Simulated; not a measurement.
# HfSn2Te6: further runs on a relaxed guess, part 3 of 3

This session takes a relaxed cell of HfSn2Te6 and sets out to see whether it has a gap, which orbitals make up the states near it and how charge is shared, tighten the relaxation and test it by its phonons.

DFT PBE, scalar-relativistic, plane waves, PAW. Earlier steps stand in the parts before.

**5. Phonons on a q mesh**

Contents of input.yaml:

```yaml
crystal:
  lattice:
    - [4.084992001, -2.88e-08, 0.0]
    - [-2.0424959755, 3.5377068615, 0.0]
    - [0.0, 0.0, 21.3742725632]
  atoms:
    - { symbol: Hf, position: [0.0, 0.0, 0.0] }
    - { symbol: Sn, position: [0.0, 0.0, 0.6630691385] }
    - { symbol: Sn, position: [0.0, 0.0, 0.3369308615] }
    - { symbol: Te, position: [0.3333333333, 0.6666666667, 0.7479575514] }
    - { symbol: Te, position: [0.3333333333, 0.6666666667, 0.0806989037] }
    - { symbol: Te, position: [0.3333333333, 0.6666666667, 0.4221672458] }
    - { symbol: Te, position: [0.6666666667, 0.3333333333, 0.9193010963] }
    - { symbol: Te, position: [0.6666666667, 0.3333333333, 0.2520424486] }
    - { symbol: Te, position: [0.6666666667, 0.3333333333, 0.5778327542] }
basis:
  ecutwfc: 420
kpoints:
  mp_grid: { grid: [12, 12, 2] }
hamiltonian:
  xc: pbe
scf:
  occupations: { method: fermi_dirac, width: 0.15 }
output:
  eigenvalues: true
phonons:
  method: dfpt
  eigenvectors: true
  qmesh: [2, 2, 1]
  temperatures: { t_max: 1000, t_step: 100 }
  qpath:
    path:
      - [[0.0, 0.0, 0.0], [0.5, 0.0, 0.0], [0.33333333, 0.33333333, 0.0], [0.0, 0.0, 0.0], [0.0, 0.0, 0.5], [0.5, 0.0, 0.5], [0.33333333, 0.33333333, 0.5], [0.0, 0.0, 0.5]]
      - [[0.5, 0.0, 0.5], [0.5, 0.0, 0.0]]
      - [[0.33333333, 0.33333333, 0.5], [0.33333333, 0.33333333, 0.0]]
    npoints: 8
```

On the command line:

```bash
$ dft run input.yaml --threads 4 --pin off --max-ram 8192MiB --backend cpu --events-out ev --progress --plain --runs-dir out
```

Output:

```text
Warning: RAYON_NUM_THREADS=4 ignored (pool sized by the plan → 4); use --threads N
band count auto-derived: 92 (N_el = 150.0; filled up to band 75; 90 by the electrons, moments and atoms)
Engine: dft, aarch64-unknown-linux-gnu
Pseudopotentials: kind: paw
Pseudopotential: Hf, paw, valence charge 26, recommended cutoff 420 eV (normal), Hf.paw
Pseudopotential: Sn, paw, valence charge 14, recommended cutoff 420 eV (normal), Sn.paw
Pseudopotential: Te, paw, valence charge 16, recommended cutoff 420 eV (normal), Te.paw
Functional definition: PBE
  parameter kappa = 0.804
  parameter beta = 0.06672455060314922
  exchange = pbe_x(kappa = kappa, mu = beta*pi^2/3)
  correlation = pbe_c(beta = beta)
Crystal: 9 atoms, lattice volume = 308.890 Å³
Basis set: ecut = 420 eV, 6023 PW (Γ), exchange–correlation on 60×60×288 points (8 copies of the dense FFT grid, shifted against one another)
Bands: 92, of which v1, the nominal top of the filled ones, is band 75 counted from 1 (74 counted from 0)
Symmetry: 12 space group operations
k-points: 38 of 288
Non-local potential: Hf, projectors of the file, l = 0: 3, l = 1: 2, l = 2: 2, l = 3: 3
Non-local potential: Sn, projectors of the file, l = 0: 2, l = 1: 2, l = 2: 2, l = 3: 2
Non-local potential: Te, projectors of the file, l = 0: 2, l = 1: 2, l = 2: 2, l = 3: 2
PAW form: soft (Blöchl's): semilocal exchange-correlation on the pseudo side does not see the compensation charge
PAW one-centre angular grid: Hf, 590 points (default); XC on 64 Gauss nodes
PAW one-centre angular grid: Sn, 590 points (default); XC on 64 Gauss nodes
PAW one-centre angular grid: Te, 590 points (default); XC on 64 Gauss nodes
Initial density: superposition of atomic densities (neutral atoms: chi_scale 0, normalization atom), corrected by the library's trained network
Initial wavefunctions: pseudopotential atomic-orbital guess
Functional: x = pbe(κ = 0.804, μ = 0.2195149727645171), c = pbe(β = 0.06672455060314922)
SCF iter   1: F=—  HF=-69652.611424 eV  |F-HF|=—  |Δ(HF+E_count)|=         —  Δρ=1.75e-3  dr2=1.49e-1  ethr=1.77e-3  ⟨swp⟩=7.7  Hψ=13662  notcnv=0  defer=3
preconditioner: auto → LDOS  [metal: Δε(μ)=0.030 eV  Ē_g=10.019 eV  σ=0.150 eV  W_gap=0.05  n_scr=82 (ndim 8)  ℏωp=16.6 eV  f_vac=0.081  D(μ)=3.77/eV (n_scr^D=10)  β→1.0]
SCF iter   2: F=—  HF=-69652.608860 eV  |F-HF|=—  |Δ(HF+E_count)|=   2.56e-3  Δρ=1.01e-3  dr2=1.03e-2  ethr=9.92e-5  ⟨swp⟩=2.0  Hψ=4589  notcnv=0  defer=3
SCF iter   3: F=—  HF=-69652.607045 eV  |F-HF|=—  |Δ(HF+E_count)|=   1.82e-3  Δρ=5.42e-4  dr2=2.82e-3  ethr=6.84e-6  ⟨swp⟩=2.0  Hψ=6003  notcnv=0  defer=3
SCF iter   4: F=—  HF=-69652.606566 eV  |F-HF|=—  |Δ(HF+E_count)|=   4.78e-4  Δρ=1.00e-4  dr2=1.03e-4  ethr=1.88e-6  ⟨swp⟩=2.0  Hψ=5668  notcnv=0  defer=3
SCF iter   5: F=—  HF=-69652.606547 eV  |F-HF|=—  |Δ(HF+E_count)|=   1.99e-5  Δρ=3.95e-5  dr2=1.29e-5  ethr=6.87e-8  ⟨swp⟩=2.0  Hψ=6381  notcnv=0  defer=3
SCF iter   6: F=—  HF=-69652.606631 eV  |F-HF|=—  |Δ(HF+E_count)|=   8.47e-5  Δρ=1.24e-5  dr2=5.54e-7  ethr=8.58e-9  ⟨swp⟩=2.0  Hψ=5630  notcnv=0  defer=3
SCF iter   7: F=—  HF=-69652.606632 eV  |F-HF|=—  |Δ(HF+E_count)|=   3.57e-7  Δρ=3.46e-6  dr2=4.77e-8  ethr=3.69e-10  ⟨swp⟩=2.0  Hψ=4669  notcnv=0  defer=3
SCF iter   8: F=—  HF=-69652.606632 eV  |F-HF|=—  |Δ(HF+E_count)|=   9.91e-9  Δρ=8.04e-7  dr2=3.19e-9  ethr=3.18e-11  ⟨swp⟩=2.0  Hψ=5069  notcnv=0  defer=3
SCF iter   9: F=—  HF=-69652.606632 eV  |F-HF|=—  |Δ(HF+E_count)|=   1.44e-9  Δρ=2.80e-7  dr2=3.44e-10  ethr=2.13e-12  ⟨swp⟩=2.0  Hψ=6353  notcnv=0  defer=3
SCF iter  10: F=—  HF=-69652.606632 eV  |F-HF|=—  |Δ(HF+E_count)|=  5.82e-11  Δρ=1.15e-7  dr2=3.51e-11  ethr=1.00e-12  ⟨swp⟩=2.0  Hψ=5000  notcnv=0  defer=3
SCF iter  11: F=-69652.606632 eV  HF=-69652.606632 eV  |F-HF|=0.00e0  |Δ(HF+E_count)|=  2.91e-11  Δρ=3.15e-8  dr2=4.68e-12  ethr=1.00e-12  ⟨swp⟩=11.2  Hψ=16945  notcnv=0
SCF 1 converged in 11 iterations: F = -69652.606632 eV  dr2 = 4.68e-12
phonons: the bands overlap, so this run is a metal and interpolates without the dipole-dipole term. If the crystal is really an insulator or semiconductor, its LO-TO splitting is missing
NSCF: frozen V_eff on 38 k-points
WARN: eigensolver did not converge (k=36): 1 band(s) unlocked after 20 sweeps at ethr=3.25e-12 eV (storage-precision floor; scheduled 1.00e-12 eV) (lowest unlocked band 91, counted from 0; max residual 6.06e-6 eV among the unlocked bands, 6.06e-6 eV over every band; other slots of this pass that fall short are told together in one closing line; warning suppressed until the next SCF loop or pass starts)
NSCF: frozen V_eff on 86 k-points
DFPT response loops at q = (0, 0, 0) (fractional): preconditioner auto → Kerker (q_TF=auto, 2.419 Å⁻¹) (partly filled bands, converged f_vac=0.081); β = 1.00, the filter's whole step (`scf.mixing.beta` (0.50) is not read by the response loops under this deck's `scf.mixing.preconditioner`; to damp them name `kerker` or `kerker_dos`, under which they read `scf.mixing.beta`, and type it under 1.00, their step now; both keys bind the ground state too); Broyden in place of MSR1
NSCF: frozen V_eff on 172 k-points
DFPT response loops at q = (0, -0.5, 0) (fractional): mixed as the last ones told, above
```

Run time: 40 min. Hardware: 4 threads of Arm Neoverse V2, shared host.

Time ran out before the run ended; nothing from it is used below.

**6. Linear response at Γ**

input.yaml: that of step 5 with these lines changed.

```diff
@@ -28,9 +28 @@
   eigenvectors: true
-  qmesh: [2, 2, 1]
-  temperatures: { t_max: 1000, t_step: 100 }
-  qpath:
-    path:
-      - [[0.0, 0.0, 0.0], [0.5, 0.0, 0.0], [0.33333333, 0.33333333, 0.0], [0.0, 0.0, 0.0], [0.0, 0.0, 0.5], [0.5, 0.0, 0.5], [0.33333333, 0.33333333, 0.5], [0.0, 0.0, 0.5]]
-      - [[0.5, 0.0, 0.5], [0.5, 0.0, 0.0]]
-      - [[0.33333333, 0.33333333, 0.5], [0.33333333, 0.33333333, 0.0]]
-    npoints: 8
```

On the command line:

```bash
$ dft run input.yaml --threads 4 --pin off --max-ram 8192MiB --backend cpu --events-out ev --progress --plain --runs-dir out
```

Output:

```text
Warning: RAYON_NUM_THREADS=4 ignored (pool sized by the plan → 4); use --threads N
band count auto-derived: 92 (N_el = 150.0; filled up to band 75; 90 by the electrons, moments and atoms)
[... 10 set-up lines as earlier in the session ...]
Crystal: 9 atoms, lattice volume = 308.890 Å³
Basis set: ecut = 420 eV, 6023 PW (Γ), exchange–correlation on 60×60×288 points (8 copies of the dense FFT grid, shifted against one another)
Bands: 92, of which v1, the nominal top of the filled ones, is band 75 counted from 1 (74 counted from 0)
[... 1 set-up line as earlier in the session ...]
k-points: 86 of 288 (irreducible under 2 space group operations, time reversal used)
[... 10 set-up lines as earlier in the session ...]
SCF iter   1: F=—  HF=-69652.611424 eV  |F-HF|=—  |Δ(HF+E_count)|=         —  Δρ=1.75e-3  dr2=1.49e-1  ethr=1.77e-3  ⟨swp⟩=7.7  Hψ=30992  notcnv=0  defer=6
preconditioner: auto → LDOS  [metal: Δε(μ)=0.030 eV  Ē_g=10.019 eV  σ=0.150 eV  W_gap=0.05  n_scr=82 (ndim 8)  ℏωp=16.6 eV  f_vac=0.081  D(μ)=3.77/eV (n_scr^D=10)  β→1.0]
SCF iter   2: F=—  HF=-69652.608848 eV  |F-HF|=—  |Δ(HF+E_count)|=   2.58e-3  Δρ=1.01e-3  dr2=1.02e-2  ethr=9.91e-5  ⟨swp⟩=2.0  Hψ=10306  notcnv=0  defer=7
SCF iter   3: F=—  HF=-69652.607039 eV  |F-HF|=—  |Δ(HF+E_count)|=   1.81e-3  Δρ=5.41e-4  dr2=2.82e-3  ethr=6.81e-6  ⟨swp⟩=2.0  Hψ=13593  notcnv=0  defer=7
SCF iter   4: F=—  HF=-69652.606569 eV  |F-HF|=—  |Δ(HF+E_count)|=   4.70e-4  Δρ=1.00e-4  dr2=1.03e-4  ethr=1.88e-6  ⟨swp⟩=2.0  Hψ=12809  notcnv=0  defer=7
SCF iter   5: F=—  HF=-69652.606549 eV  |F-HF|=—  |Δ(HF+E_count)|=   2.00e-5  Δρ=3.94e-5  dr2=1.28e-5  ethr=6.87e-8  ⟨swp⟩=2.0  Hψ=14441  notcnv=0  defer=7
SCF iter   6: F=—  HF=-69652.606631 eV  |F-HF|=—  |Δ(HF+E_count)|=   8.25e-5  Δρ=1.24e-5  dr2=5.58e-7  ethr=8.52e-9  ⟨swp⟩=2.0  Hψ=12719  notcnv=0  defer=7
SCF iter   7: F=—  HF=-69652.606632 eV  |F-HF|=—  |Δ(HF+E_count)|=   3.55e-7  Δρ=3.47e-6  dr2=4.74e-8  ethr=3.72e-10  ⟨swp⟩=2.0  Hψ=10576  notcnv=0  defer=7
SCF iter   8: F=—  HF=-69652.606632 eV  |F-HF|=—  |Δ(HF+E_count)|=   1.02e-8  Δρ=8.02e-7  dr2=3.15e-9  ethr=3.16e-11  ⟨swp⟩=2.0  Hψ=11484  notcnv=0  defer=7
SCF iter   9: F=—  HF=-69652.606632 eV  |F-HF|=—  |Δ(HF+E_count)|=   1.46e-9  Δρ=2.79e-7  dr2=3.45e-10  ethr=2.10e-12  ⟨swp⟩=2.0  Hψ=14370  notcnv=0  defer=7
SCF iter  10: F=—  HF=-69652.606632 eV  |F-HF|=—  |Δ(HF+E_count)|=  7.28e-11  Δρ=1.14e-7  dr2=3.50e-11  ethr=1.00e-12  ⟨swp⟩=2.0  Hψ=11261  notcnv=0  defer=7
SCF iter  11: F=-69652.606632 eV  HF=-69652.606632 eV  |F-HF|=1.46e-11  |Δ(HF+E_count)|=    0.00e0  Δρ=3.15e-8  dr2=4.67e-12  ethr=1.00e-12  ⟨swp⟩=11.4  Hψ=38622  notcnv=0
SCF 1 converged in 11 iterations: F = -69652.606632 eV  dr2 = 4.67e-12
DFPT response loops at Γ: preconditioner auto → Kerker (q_TF=auto, 2.419 Å⁻¹) (partly filled bands, converged f_vac=0.081); β = 1.00, the filter's whole step (`scf.mixing.beta` (0.50) is not read by the response loops under this deck's `scf.mixing.preconditioner`; to damp them name `kerker` or `kerker_dos`, under which they read `scf.mixing.beta`, and type it under 1.00, their step now; both keys bind the ground state too); Broyden in place of MSR1
the response loops of the zone centre start from zero, take more passes and end by a threshold: the memory limit or budget leaves too little room for the subspace of the ground state's own states beside the solves, or none could be made (phonons.method)
```

It took 13 min on 4 threads of Arm Neoverse V2, shared host.

It was stopped at the time limit.

**7. What came out**

What follows sums up all 3 parts.

| quantity | value |
| --- | --- |
| gap | none (metal) |
| states at the Fermi level | 2.74 per eV per cell |
| Bader charges | Hf +1.72, Sn +0.78, Te -0.86 to -0.38 e |

Bands cross the Fermi level: a metal at this level of theory. Of the projected weight within 0.25 eV of the Fermi level, the largest part is Te 5p (87 %). Bader charges reach 1.7 e, so charge transfer in this metal is strong. Spin-orbit coupling is left out, which matters for the bands of Hf, Te. Layers here are held mostly by dispersion, which this level lacks, so their spacing and the stiffness across them are unreliable there.
